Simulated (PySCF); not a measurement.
# C3H6B2O: core binding energies at several levels of theory

Aim: compute the core binding energies of C3H6B2O (`BOBC#CC`) at several levels, and see how far they spread and what each costs.

The runs use PySCF 2.14.0, with density-fitted response routines of our own; the level of theory stands in each step. All values are computed, except where a source is named. Atoms are numbered from 0 throughout.

**1. Starting geometry**

12 atoms, charge 0, multiplicity 1; geometry from: GFN2-xTB. The atoms were then displaced at random by about 0.01 Å, so the start is not that level's minimum.

Bonds of the start (Å): B0–O1 1.31, O1–B2 1.32, B2–C3 1.48, C3–C4 1.24, C4–C5 1.45, B0–H6 1.20, B0–H7 1.16, B2–H8 1.16, C5–H9 1.09, C5–H10 1.08, C5–H11 1.10.

**2. Relaxing the molecule at PBE0-D3(BJ)/def2-SVP**

The job: settings as JSON, then the geometry in Å.

```
{"job": {"xc": "PBE0", "basis": "def2-SVP", "d3": "d3bj", "grid": 1, "shake": 0.01, "kind": "geom"}, "charge": 0, "multiplicity": 1}
B      3.039040     0.506920     0.718860
O      2.072370     0.000280    -0.000510
B      1.096350    -0.523930    -0.715650
C     -0.309740    -0.323090    -0.317060
C     -1.503280    -0.183930    -0.019830
C     -2.895850    -0.001580     0.343220
H      3.415530     1.617830     0.461230
H      3.502850    -0.075920     1.603770
H      1.383650    -1.155130    -1.646820
H     -3.428600    -0.951380     0.234230
H     -3.357470     0.738850    -0.293800
H     -2.975160     0.322800     1.388060
```

The run is started by

```sh
OMP_NUM_THREADS=1 python probes_run.py task.json out
```

One launch serves the whole session: the jobs run in the order shown.

What it wrote:

```text
step   0  E = -242.38998531  max force = 0.063115
step   1  E = -242.39502561  max force = 0.013713
step   2  E = -242.39556049  max force = 0.006854
step   3  E = -242.39605531  max force = 0.011944
step   4  E = -242.39625449  max force = 0.003259
step   5  E = -242.39635225  max force = 0.001324
step   6  E = -242.39636032  max force = 0.000323
optimisation converged
```

Wall time 23 s (1 thread of Arm Neoverse V2, shared host); peak memory 0.46 GiB.

Step by step:

| step | energy from step 0 (eV) | largest force component (eV/Å) |
| --- | --- | --- |
| 0 | 0.0000 | 3.2455 |
| 1 | -0.1372 | 0.7052 |
| 2 | -0.1517 | 0.3524 |
| 3 | -0.1652 | 0.6142 |
| 4 | -0.1706 | 0.1676 |
| 5 | -0.1733 | 0.0681 |
| 6 | -0.1735 | 0.0166 |

Distances of close pairs at the start and the end, largest changes first:

| bond | before (Å) | after (Å) | change (Å) |
| --- | --- | --- | --- |
| B0–H7 | 1.157 | 1.211 | +0.054 |
| B2–H8 | 1.161 | 1.210 | +0.049 |
| B2–C3 | 1.475 | 1.523 | +0.048 |
| B0–O1 | 1.307 | 1.331 | +0.024 |
| O1–B2 | 1.319 | 1.342 | +0.023 |
| C5–H10 | 1.080 | 1.102 | +0.021 |
| C3–C4 | 1.238 | 1.220 | -0.018 |
| B0–H6 | 1.201 | 1.211 | +0.010 |

The final coordinates are the input of the step that follows.

| at the end point | value |
| --- | --- |
| point group (found at 0.08 Å tolerance) | C1 |
| rotational constants (GHz, main isotopes) | 14.805, 1.335, 1.248 |
| dipole moment (D) | 2.08 |

**3. Core holes by ΔSCF: SCAN, X2C**

The job: settings as JSON, then the geometry in Å.

```
{"job": {"kind": "xps"}, "charge": 0, "multiplicity": 1}
B      3.108940     0.469836     0.597054
O      2.095686    -0.047141    -0.094645
B      1.055899    -0.564348    -0.766958
C     -0.370571    -0.321493    -0.292220
C     -1.527260    -0.150445     0.057082
C     -2.899806     0.060066     0.473283
H      3.511163     1.574165     0.306272
H      3.593967    -0.185616     1.492289
H      1.293532    -1.222559    -1.753941
H     -3.487240    -0.866953     0.382956
H     -3.380268     0.822083    -0.160846
H     -2.955703     0.404845     1.517414
```

Method: delta-SCF UKS SCAN, pcX-2 on the ionised atom, pcseg-1 elsewhere, spin-free X2C.

What it wrote:

```text
ground state, core basis on atom 0 (B), 145 functions
  cycle   1  E = -242.71828019  |g| = 6.59e-01
  cycle   2  E = -242.43288794  |g| = 1.33e+00
  cycle   3  E = -242.79137249  |g| = 2.93e-01
  cycle   4  E = -242.81240604  |g| = 9.92e-02
  cycle   5  E = -242.81381715  |g| = 7.12e-02
  cycle   6  E = -242.81512991  |g| = 7.80e-03
  cycle   7  E = -242.81514570  |g| = 3.13e-03
  cycle   8  E = -242.81514840  |g| = 8.70e-04
  cycle   9  E = -242.81514929  |g| = 1.38e-04
  E(ground) = -242.82716559 Eh
hole in B 1s of atom 0
  cycle   1  E = -235.17286475  |g| = 1.15e+00
  cycle   2  E = -233.31069015  |g| = 1.82e+00
  cycle   3  E = -235.24662951  |g| = 7.10e-01
  cycle   4  E = -235.50582261  |g| = 3.72e-01
  cycle   5  E = -235.51743656  |g| = 3.42e-01
  cycle   6  E = -235.48635479  |g| = 3.14e-01
  cycle   7  E = -235.57341749  |g| = 5.99e-02
  cycle   8  E = -235.56840609  |g| = 9.85e-02
  cycle   9  E = -235.57223527  |g| = 6.83e-02
  cycle  10  E = -235.57572509  |g| = 2.80e-02
  cycle  11  E = -235.57610123  |g| = 1.99e-02
  cycle  12  E = -235.57645564  |g| = 5.73e-03
  cycle  13  E = -235.57649237  |g| = 1.95e-03
  cycle  14  E = -235.57649816  |g| = 8.28e-04
  cycle  15  E = -235.57649964  |g| = 7.06e-04
  cycle  16  E = -235.57649863  |g| = 3.09e-04
  E(ion) = -235.58837231 Eh   <S^2> = 0.9311   hole on atom = 1.000   binding energy = 196.978 eV
ground state, core basis on atom 1 (O), 145 functions
  cycle   1  E = -242.85081325  |g| = 1.20e-01
  cycle   2  E = -242.84595984  |g| = 1.81e-01
  cycle   3  E = -242.85144274  |g| = 4.88e-02
  cycle   4  E = -242.85157215  |g| = 3.62e-02
  cycle   5  E = -242.85192833  |g| = 1.62e-03
  cycle   6  E = -242.85192970  |g| = 3.78e-04
  E(ground) = -242.85928872 Eh
hole in O 1s of atom 1
  cycle   1  E = -222.21090337  |g| = 2.23e+00
  cycle   2  E = -221.37993596  |g| = 2.32e+00
  cycle   3  E = -222.70118957  |g| = 7.75e-01
  cycle   4  E = -222.72529821  |g| = 7.05e-01
  cycle   5  E = -223.02919931  |g| = 1.44e-01
  cycle   6  E = -223.03867237  |g| = 6.33e-02
  cycle   7  E = -223.04109514  |g| = 1.00e-02
  cycle   8  E = -223.04114908  |g| = 3.08e-03
  cycle   9  E = -223.04115389  |g| = 1.21e-03
  cycle  10  E = -223.04115413  |g| = 4.54e-04
  E(ion) = -223.04937344 Eh   <S^2> = 0.7613   hole on atom = 1.000   binding energy = 539.055 eV
ground state, core basis on atom 2 (B), 145 functions
  cycle   1  E = -242.81272065  |g| = 1.34e-01
  cycle   2  E = -242.80362427  |g| = 2.52e-01
  cycle   3  E = -242.81559424  |g| = 1.54e-02
  cycle   4  E = -242.81563071  |g| = 8.92e-03
  cycle   5  E = -242.81565121  |g| = 2.11e-03
  cycle   6  E = -242.81565189  |g| = 1.34e-03
  cycle   7  E = -242.81565213  |g| = 2.28e-04
  E(ground) = -242.82769304 Eh
hole in B 1s of atom 2
  cycle   1  E = -235.16490338  |g| = 1.17e+00
  cycle   2  E = -233.43365713  |g| = 1.97e+00
  cycle   3  E = -235.35256857  |g| = 6.14e-01
  cycle   4  E = -235.45320594  |g| = 4.58e-01
  cycle   5  E = -235.52405560  |g| = 2.87e-01
  cycle   6  E = -235.57773345  |g| = 8.22e-02
  cycle   7  E = -235.58090008  |g| = 2.91e-02
  cycle   8  E = -235.58137634  |g| = 8.39e-03
  cycle   9  E = -235.58142587  |g| = 8.84e-03
  cycle  10  E = -235.58149594  |g| = 2.81e-03
  cycle  11  E = -235.58151004  |g| = 1.38e-03
  cycle  12  E = -235.58151157  |g| = 5.44e-04
  cycle  13  E = -235.58151239  |g| = 2.20e-04
  E(ion) = -235.59391163 Eh   <S^2> = 0.8293   hole on atom = 1.000   binding energy = 196.841 eV
ground state, core basis on atom 3 (C), 145 functions
  cycle   1  E = -242.82496599  |g| = 5.88e-02
  cycle   2  E = -242.82424739  |g| = 5.53e-02
  cycle   3  E = -242.82400486  |g| = 6.26e-02
  cycle   4  E = -242.82506709  |g| = 2.05e-03
  cycle   5  E = -242.82506784  |g| = 7.99e-04
  cycle   6  E = -242.82506703  |g| = 2.36e-04
  E(ground) = -242.83649519 Eh
hole in C 1s of atom 3
  cycle   1  E = -231.59909809  |g| = 1.51e+00
  cycle   2  E = -229.91014163  |g| = 2.16e+00
  cycle   3  E = -232.02710122  |g| = 4.96e-01
  cycle   4  E = -232.12503688  |g| = 3.37e-01
  cycle   5  E = -232.16572376  |g| = 1.69e-01
  cycle   6  E = -232.17652130  |g| = 4.30e-02
  cycle   7  E = -232.17747932  |g| = 2.29e-02
  cycle   8  E = -232.17779989  |g| = 1.35e-02
  cycle   9  E = -232.17801031  |g| = 5.73e-03
  cycle  10  E = -232.17812992  |g| = 2.88e-03
  cycle  11  E = -232.17814044  |g| = 8.52e-04
  cycle  12  E = -232.17814078  |g| = 5.06e-04
  cycle  13  E = -232.17814072  |g| = 1.43e-04
  E(ion) = -232.18800240 Eh   <S^2> = 0.8362   hole on atom = 1.000   binding energy = 289.760 eV
ground state, core basis on atom 4 (C), 145 functions
  cycle   1  E = -242.82514513  |g| = 6.42e-02
  cycle   2  E = -242.82344177  |g| = 8.63e-02
  cycle   3  E = -242.82462587  |g| = 5.35e-02
  cycle   4  E = -242.82537353  |g| = 1.02e-02
  cycle   5  E = -242.82540088  |g| = 2.61e-03
  cycle   6  E = -242.82540106  |g| = 3.57e-04
  E(ground) = -242.83683399 Eh
hole in C 1s of atom 4
  cycle   1  E = -231.56329413  |g| = 1.51e+00
  cycle   2  E = -229.17359120  |g| = 2.32e+00
  cycle   3  E = -231.94412203  |g| = 5.52e-01
  cycle   4  E = -232.03510099  |g| = 4.90e-01
  cycle   5  E = -232.12117580  |g| = 2.47e-01
  cycle   6  E = -232.14649572  |g| = 3.52e-02
  cycle   7  E = -232.14665131  |g| = 4.14e-02
  cycle   8  E = -232.14760737  |g| = 1.16e-02
  cycle   9  E = -232.14783171  |g| = 7.87e-03
  cycle  10  E = -232.14801715  |g| = 4.18e-03
  cycle  11  E = -232.14805908  |g| = 1.98e-03
  cycle  12  E = -232.14806382  |g| = 9.67e-04
  cycle  13  E = -232.14806498  |g| = 4.97e-04
  E(ion) = -232.15830795 Eh   <S^2> = 0.8708   hole on atom = 1.000   binding energy = 290.577 eV
ground state, core basis on atom 5 (C), 145 functions
  cycle   1  E = -242.82048238  |g| = 5.87e-02
  cycle   2  E = -242.81998479  |g| = 4.76e-02
  cycle   3  E = -242.81958188  |g| = 6.05e-02
  cycle   4  E = -242.82056704  |g| = 1.05e-02
  cycle   5  E = -242.82059523  |g| = 6.19e-04
  cycle   6  E = -242.82059404  |g| = 2.23e-04
  E(ground) = -242.83112563 Eh
hole in C 1s of atom 5
  cycle   1  E = -231.54081672  |g| = 1.50e+00
  cycle   2  E = -229.37628924  |g| = 2.30e+00
  cycle   3  E = -231.55730207  |g| = 9.02e-01
  cycle   4  E = -231.87779226  |g| = 6.42e-01
  cycle   5  E = -232.08558065  |g| = 1.32e-01
  cycle   6  E = -232.09068580  |g| = 1.06e-01
  cycle   7  E = -232.09598862  |g| = 3.00e-02
  cycle   8  E = -232.09633958  |g| = 1.02e-02
  cycle   9  E = -232.09641016  |g| = 3.14e-03
  cycle  10  E = -232.09643043  |g| = 2.09e-03
  cycle  11  E = -232.09644874  |g| = 1.48e-03
  cycle  12  E = -232.09645965  |g| = 9.61e-04
  cycle  13  E = -232.09646454  |g| = 6.61e-04
  cycle  14  E = -232.09646676  |g| = 2.53e-04
  E(ion) = -232.10632025 Eh   <S^2> = 0.7720   hole on atom = 1.000   binding energy = 291.837 eV
```

Run time: 27 s. Hardware: 1 thread of Arm Neoverse V2, shared host; peak memory 0.48 GiB.

Binding energies by hole, beside the orbital energy of the ground state; the difference holds orbital relaxation and, for a density functional, its self-interaction error:

| hole | stands for | environment | ΔSCF (eV) | −ε (eV) | ⟨S²⟩ |
| --- | --- | --- | --- | --- | --- |
| B1s on B0 | B0 | boron bonded to O, 2 H | 196.98 (doubtful) | 181.0 | 0.931 |
| O1s on O1 | O1 | oxygen bonded to 2 B | 539.06 | 517.6 | 0.761 |
| B1s on B2 | B2 | boron bonded to C, O, H | 196.84 | 181.3 | 0.829 |
| C1s on C3 | C3 | alkyne carbon | 289.76 | 273.1 | 0.836 |
| C1s on C4 | C4 | alkyne carbon | 290.58 (doubtful) | 274.1 | 0.871 |
| C1s on C5 | C5 | propargylic methyl carbon | 291.84 | 274.6 | 0.772 |

Doubtful: the ion did not converge, its hole moved, or its ⟨S²⟩ is well above 0.75.

**4. X-ray photoelectron lines: B3LYP, X2C**

The job, as its differences from that of step 3:

```diff
@@ -1,2 +1,2 @@
-{"job": {"kind": "xps"}, "charge": 0, "multiplicity": 1}
+{"job": {"kind": "xps", "xc": "B3LYP"}, "charge": 0, "multiplicity": 1}
 B      3.108940     0.469836     0.597054
```

Method: delta-SCF UKS B3LYP, pcX-2 on the ionised atom, pcseg-1 elsewhere, spin-free X2C.

What it wrote:

```text
ground state, core basis on atom 0 (B), 145 functions
  cycle   1  E = -242.87877408  |g| = 6.41e-01
  cycle   2  E = -242.66356205  |g| = 1.21e+00
  cycle   3  E = -242.95691013  |g| = 1.77e-01
  cycle   4  E = -242.96392658  |g| = 7.66e-02
  cycle   5  E = -242.96503317  |g| = 4.32e-02
  cycle   6  E = -242.96549242  |g| = 3.22e-03
  cycle   7  E = -242.96549470  |g| = 9.73e-04
  cycle   8  E = -242.96549512  |g| = 2.00e-04
  E(ground) = -242.96558619 Eh
hole in B 1s of atom 0
  cycle   1  E = -235.30689366  |g| = 1.15e+00
  cycle   2  E = -233.59388989  |g| = 1.76e+00
  cycle   3  E = -235.44483265  |g| = 6.42e-01
  cycle   4  E = -235.66458046  |g| = 3.00e-01
  cycle   5  E = -235.68463976  |g| = 2.46e-01
  cycle   6  E = -235.70981693  |g| = 6.08e-02
  cycle   7  E = -235.71149232  |g| = 3.07e-02
  cycle   8  E = -235.71193668  |g| = 1.04e-02
  cycle   9  E = -235.71202072  |g| = 4.26e-03
  cycle  10  E = -235.71205277  |g| = 2.07e-03
  cycle  11  E = -235.71207659  |g| = 6.90e-04
  cycle  12  E = -235.71207920  |g| = 1.63e-04
  E(ion) = -235.71219995 Eh   <S^2> = 0.7846   hole on atom = 1.000   binding energy = 197.375 eV
ground state, core basis on atom 1 (O), 145 functions
  cycle   1  E = -242.99732282  |g| = 7.07e-02
  cycle   2  E = -242.99681282  |g| = 6.39e-02
  cycle   3  E = -242.99727338  |g| = 3.88e-02
  cycle   4  E = -242.99752201  |g| = 9.77e-03
  cycle   5  E = -242.99754533  |g| = 1.55e-03
  cycle   6  E = -242.99754622  |g| = 1.55e-04
  E(ground) = -242.99787941 Eh
hole in O 1s of atom 1
  cycle   1  E = -222.36857825  |g| = 2.24e+00
  cycle   2  E = -221.87234461  |g| = 2.21e+00
  cycle   3  E = -223.03781035  |g| = 5.52e-01
  cycle   4  E = -223.00725851  |g| = 5.60e-01
  cycle   5  E = -223.19362668  |g| = 7.59e-02
  cycle   6  E = -223.19599531  |g| = 3.30e-02
  cycle   7  E = -223.19661621  |g| = 3.81e-03
  cycle   8  E = -223.19662317  |g| = 1.16e-03
  cycle   9  E = -223.19662431  |g| = 3.36e-04
  E(ion) = -223.19698262 Eh   <S^2> = 0.7565   hole on atom = 1.000   binding energy = 538.810 eV
ground state, core basis on atom 2 (B), 145 functions
  cycle   1  E = -242.96487032  |g| = 7.63e-02
  cycle   2  E = -242.96291218  |g| = 1.25e-01
  cycle   3  E = -242.96570597  |g| = 9.41e-03
  cycle   4  E = -242.96572217  |g| = 3.73e-03
  cycle   5  E = -242.96572447  |g| = 9.14e-04
  cycle   6  E = -242.96572341  |g| = 3.98e-04
  E(ground) = -242.96582644 Eh
hole in B 1s of atom 2
  cycle   1  E = -235.29829640  |g| = 1.17e+00
  cycle   2  E = -234.05371911  |g| = 1.79e+00
  cycle   3  E = -235.55529125  |g| = 5.25e-01
  cycle   4  E = -235.63940332  |g| = 3.74e-01
  cycle   5  E = -235.70780646  |g| = 1.29e-01
  cycle   6  E = -235.71601005  |g| = 4.38e-02
  cycle   7  E = -235.71681671  |g| = 1.30e-02
  cycle   8  E = -235.71690693  |g| = 2.51e-03
  cycle   9  E = -235.71692085  |g| = 1.35e-03
  cycle  10  E = -235.71692639  |g| = 9.18e-04
  cycle  11  E = -235.71692809  |g| = 2.44e-04
  E(ion) = -235.71703510 Eh   <S^2> = 0.7728   hole on atom = 1.000   binding energy = 197.250 eV
ground state, core basis on atom 3 (C), 145 functions
  cycle   1  E = -242.97285567  |g| = 4.57e-02
  cycle   2  E = -242.97258907  |g| = 3.96e-02
  cycle   3  E = -242.97271198  |g| = 3.23e-02
  cycle   4  E = -242.97295168  |g| = 8.38e-03
  cycle   5  E = -242.97296808  |g| = 1.68e-03
  cycle   6  E = -242.97296877  |g| = 1.69e-04
  E(ground) = -242.97298378 Eh
hole in C 1s of atom 3
  cycle   1  E = -231.75002646  |g| = 1.52e+00
  cycle   2  E = -230.78088815  |g| = 1.97e+00
  cycle   3  E = -232.15652392  |g| = 5.93e-01
  cycle   4  E = -232.26636029  |g| = 3.22e-01
  cycle   5  E = -232.31610734  |g| = 6.01e-02
  cycle   6  E = -232.31814981  |g| = 1.91e-02
  cycle   7  E = -232.31833275  |g| = 7.48e-03
  cycle   8  E = -232.31837763  |g| = 4.76e-03
  cycle   9  E = -232.31840892  |g| = 1.83e-03
  cycle  10  E = -232.31842352  |g| = 5.77e-04
  cycle  11  E = -232.31842364  |g| = 2.45e-04
  E(ion) = -232.31842120 Eh   <S^2> = 0.7790   hole on atom = 1.000   binding energy = 289.925 eV
ground state, core basis on atom 4 (C), 145 functions
  cycle   1  E = -242.97321843  |g| = 4.73e-02
  cycle   2  E = -242.97251393  |g| = 5.79e-02
  cycle   3  E = -242.97311265  |g| = 3.12e-02
  cycle   4  E = -242.97336054  |g| = 3.11e-03
  cycle   5  E = -242.97336300  |g| = 3.06e-04
  E(ground) = -242.97333405 Eh
hole in C 1s of atom 4
  cycle   1  E = -231.71488980  |g| = 1.52e+00
  cycle   2  E = -229.84802704  |g| = 2.22e+00
  cycle   3  E = -232.14390866  |g| = 4.86e-01
  cycle   4  E = -232.23166108  |g| = 3.68e-01
  cycle   5  E = -232.27867968  |g| = 1.48e-01
  cycle   6  E = -232.28722046  |g| = 2.22e-02
  cycle   7  E = -232.28738443  |g| = 1.93e-02
  cycle   8  E = -232.28759200  |g| = 5.29e-03
  cycle   9  E = -232.28763517  |g| = 2.82e-03
  cycle  10  E = -232.28766403  |g| = 1.55e-03
  cycle  11  E = -232.28767110  |g| = 3.37e-04
  E(ion) = -232.28764212 Eh   <S^2> = 0.7891   hole on atom = 1.000   binding energy = 290.772 eV
ground state, core basis on atom 5 (C), 145 functions
  cycle   1  E = -242.96858506  |g| = 4.23e-02
  cycle   2  E = -242.96857520  |g| = 1.49e-02
  cycle   3  E = -242.96857576  |g| = 1.44e-02
  cycle   4  E = -242.96861575  |g| = 6.10e-03
  cycle   5  E = -242.96862406  |g| = 2.34e-04
  E(ground) = -242.96866180 Eh
hole in C 1s of atom 5
  cycle   1  E = -231.69361580  |g| = 1.51e+00
  cycle   2  E = -231.15842528  |g| = 1.71e+00
  cycle   3  E = -232.08751651  |g| = 5.55e-01
  cycle   4  E = -232.14284360  |g| = 4.38e-01
  cycle   5  E = -232.24058042  |g| = 3.93e-02
  cycle   6  E = -232.24124928  |g| = 1.48e-02
  cycle   7  E = -232.24137350  |g| = 2.81e-03
  cycle   8  E = -232.24137566  |g| = 2.56e-03
  cycle   9  E = -232.24137932  |g| = 5.50e-04
  cycle  10  E = -232.24138009  |g| = 1.96e-04
  E(ion) = -232.24138459 Eh   <S^2> = 0.7593   hole on atom = 1.000   binding energy = 291.904 eV
```

Wall time 32 s (1 thread of Arm Neoverse V2, shared host); peak memory 0.56 GiB.

The holes in one table. −ε is the ground-state orbital energy:

| hole | stands for | environment | ΔSCF (eV) | −ε (eV) | ⟨S²⟩ |
| --- | --- | --- | --- | --- | --- |
| B1s on B0 | B0 | boron bonded to O, 2 H | 197.37 | 184.7 | 0.785 |
| O1s on O1 | O1 | oxygen bonded to 2 B | 538.81 | 521.9 | 0.757 |
| B1s on B2 | B2 | boron bonded to C, O, H | 197.25 | 184.9 | 0.773 |
| C1s on C3 | C3 | alkyne carbon | 289.93 | 276.5 | 0.779 |
| C1s on C4 | C4 | alkyne carbon | 290.77 | 277.4 | 0.789 |
| C1s on C5 | C5 | propargylic methyl carbon | 291.90 | 277.9 | 0.759 |

(Continued in part 2 of 4.)
